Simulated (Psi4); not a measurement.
# AuF (SMILES [F][Au]): HF/def2-TZVPP (core potential)

What is the energy change on altering one bond length of AuF at HF/def2-TZVPP (core potential)? 

The calculation is run with Psi4 1.11.

2 further runs of the same task are left out: 2 set aside as unsound or not needed.

### Step 1. Starting point

AuF has 2 atoms, charge 0, and is taken as a singlet. As SMILES, `[F][Au]`. The coordinates come from a PBE0-D4/def2-TZVP relaxation.

Bond lengths: F1–Au2 1.939 Å.

### Step 2. The energy at HF/def2-TZVPP (core potential)

Contents of auf.json:

```json
{
  "schema_name": "qcschema_input",
  "schema_version": 1,
  "molecule": {
    "schema_name": "qcschema_molecule",
    "schema_version": 2,
    "symbols": ["F", "Au"],
    "geometry": [1.58680303, -0.61812942, 0.78480326, -1.53124508, 0.50455688, -0.77724436],
    "molecular_charge": 0,
    "molecular_multiplicity": 1,
    "fix_symmetry": "c1"
  },
  "driver": "energy",
  "model": {
    "method": "scf",
    "basis": "def2-TZVPP"
  },
  "keywords": {
    "puream": true,
    "e_convergence": 1e-09,
    "d_convergence": 1e-08,
    "scf_type": "pk"
  }
}
```

Launch:

```sh
psi4 --qcschema auf.json -n 1 --memory 1600MB
```

stdout:

```text
[...]
    !!!  WARNING: ECP capability is in beta. Please check occupations closely.  !!!
[...]
  Running in c1 symmetry.
[...]
  Nuclear repulsion =   46.674225269671112
[...]
  Multiplicity = 1
[...]
  Nalpha       = 14
  Nbeta        = 14
[...]
    Number of basis functions: 87
[...]
   @RHF iter   1:  -234.11786827348348   -6.16038e-01   5.98089e-03 ADIIS/DIIS
[...]
   @RHF iter  13:  -234.23872117345772   -1.81899e-12   3.31827e-09 DIIS
[...]
    Orbital Energies [Eh]
    ---------------------
    Doubly Occupied:
       1A    -26.174263     2A     -4.741234     3A     -2.784257
       4A     -2.776693     5A     -2.776693     6A     -1.434846
       7A     -0.593532     8A     -0.572228     9A     -0.572228
      10A     -0.498892    11A     -0.498892    12A     -0.464999
      13A     -0.464999    14A     -0.417653
[...]
  @RHF Final Energy:  -234.23872117345772
   => Energetics <=
    Nuclear Repulsion Energy =             46.6742252696711120
    One-Electron Energy =                -472.2830798375613313
    Two-Electron Energy =                 191.3701333944324858
    Total Energy =                       -234.2387211734577193
[...]
 Multipole Moments:
 ------------------------------------------------------------------------------------
     Multipole            Electronic (a.u.)      Nuclear  (a.u.)        Total (a.u.)
 ------------------------------------------------------------------------------------
 L = 1.  Multiply by 2.5417464519 to convert [e a0] to [Debye]
 Dipole X            :          0.0000000            0.0000000            0.0000000
 Dipole Y            :         -0.0000002           -0.0000000           -0.0000002
 Dipole Z            :        -26.1918847           23.9489872           -2.2428975
 Magnitude           :                                                    2.2428975
[...]
```

The result, in JSON:

```text
{
 "driver": "energy",
 "model": {
  "method": "scf",
  "basis": "def2-TZVPP"
 },
 "success": true,
 "return_result": -234.23872117345772,
 "properties": {
  "calcinfo_nbasis": 87,
  "calcinfo_nmo": 87,
  "calcinfo_nalpha": 14,
  "calcinfo_nbeta": 14,
  "calcinfo_natom": 2,
  "nuclear_repulsion_energy": 46.67422526967111,
  "return_energy": -234.23872117345772,
  "scf_one_electron_energy": -472.28307983756133,
  "scf_two_electron_energy": 191.3701333944325,
  "scf_dipole_moment": [4.223028433968557e-08, -2.0431965637001654e-07, -2.242897488179967],
  "scf_total_energy": -234.23872117345772,
  "scf_iterations": 13
 }
}
```

Run time: 4.8 s. Hardware: 1 thread of Intel Xeon Platinum 8259CL at 2.50GHz (Skylake/Cascade Lake), shared host; peak memory 0.33 GiB.

### Step 3. The distorted shape at the same level

Contents of calc.inp:

```
memory 1600 MB

molecule {
  0 1
  F
  Au 1 r2

  r2 = 2.9081
  units angstrom
  symmetry c1
}

set basis def2-TZVPP
set puream true
set e_convergence 1e-09
set d_convergence 1e-08
set scf_type pk

energy_value, wavefunction = energy('scf', return_wfn=True)
oeprop(wavefunction, 'MULLIKEN_CHARGES', 'DIPOLE', 'MAYER_INDICES')
print_variables()
```

Launch:

```sh
psi4 calc.inp calc.out -n 1
```

calc.out:

```text
[...]
    !!!  WARNING: ECP capability is in beta. Please check occupations closely.  !!!
[...]
  Running in c1 symmetry.
[...]
  Nuclear repulsion =   31.116296903328642
[...]
  Multiplicity = 1
[...]
  Nalpha       = 14
  Nbeta        = 14
[...]
    Number of basis functions: 87
[...]
   @RHF iter   1:  -234.04050058677106   -7.92342e-01   6.18982e-03 DIIS/ADIIS
[...]
   @RHF iter  13:  -234.15843654626457   -6.22435e-12   5.22784e-09 DIIS
[...]
    Orbital Energies [Eh]
    ---------------------
    Doubly Occupied:
       1A    -26.053234     2A     -4.795146     3A     -2.838048
       4A     -2.838048     5A     -2.837141     6A     -1.292425
       7A     -0.564056     8A     -0.564056     9A     -0.562023
      10A     -0.562023    11A     -0.560916    12A     -0.403908
      13A     -0.403908    14A     -0.376626
[...]
  @RHF Final Energy:  -234.15843654626457
   => Energetics <=
    Nuclear Repulsion Energy =             31.1162969033286423
    One-Electron Energy =                -441.2463507188602421
    Two-Electron Energy =                 175.9716172692670284
    Total Energy =                       -234.1584365462645678
[...]
 Multipole Moments:
 ------------------------------------------------------------------------------------
     Multipole            Electronic (a.u.)      Nuclear  (a.u.)        Total (a.u.)
 ------------------------------------------------------------------------------------
 L = 1.  Multiply by 2.5417464519 to convert [e a0] to [Debye]
 Dipole X            :          0.0000001            0.0000000            0.0000001
 Dipole Y            :          0.0000001            0.0000000            0.0000001
 Dipole Z            :         40.3039189          -35.9233115            4.3806074
 Magnitude           :                                                    4.3806074
[...]
  Mulliken Charges: (a.u.)
   Center  Symbol    Alpha    Beta     Spin     Total
       1     F     4.90125  4.90125  0.00000 -0.80250
       2    AU     9.09875  9.09875  0.00000  0.80250
   Total alpha = 14.00000, Total beta = 14.00000, Total charge = -0.00000
  Mayer Bond Indices:
[...]
```

It took 4.2 s on 1 thread of Intel Xeon Platinum 8259CL at 2.50GHz (Skylake/Cascade Lake), shared host; peak memory 0.33 GiB.

### Step 4. What came out

Level: HF/def2-TZVPP (core potential).

| quantity | value |
| --- | --- |
| first shape: total energy | -234.23872 Eh |
| first shape: dipole moment | 5.70 D |
| first shape: HOMO energy | -11.36 eV |
| first shape: LUMO energy | -0.63 eV |
| first shape: HOMO–LUMO gap | 10.74 eV |
| distorted shape: total energy | -234.15844 Eh |
| distorted shape: dipole moment | 11.13 D |
| distorted shape: HOMO energy | -10.25 eV |
| distorted shape: LUMO energy | -2.42 eV |
| distorted shape: HOMO–LUMO gap | 7.83 eV |
| energy change with the F1–Au2 bond stretched from 1.939 to 2.908 Å | 2.185 eV |

One bond (distorted shape) is far stretched, which a spin-restricted single reference describes badly; a broken-symmetry solution may lie lower. With the F1–Au2 bond stretched from 1.939 to 2.908 Å the energy rises by 2.18 eV (50 kcal/mol). The first shape isn't relaxed at this level, so the change isn't measured from a minimum. A restricted reference can't describe the breaking bond well at this length.
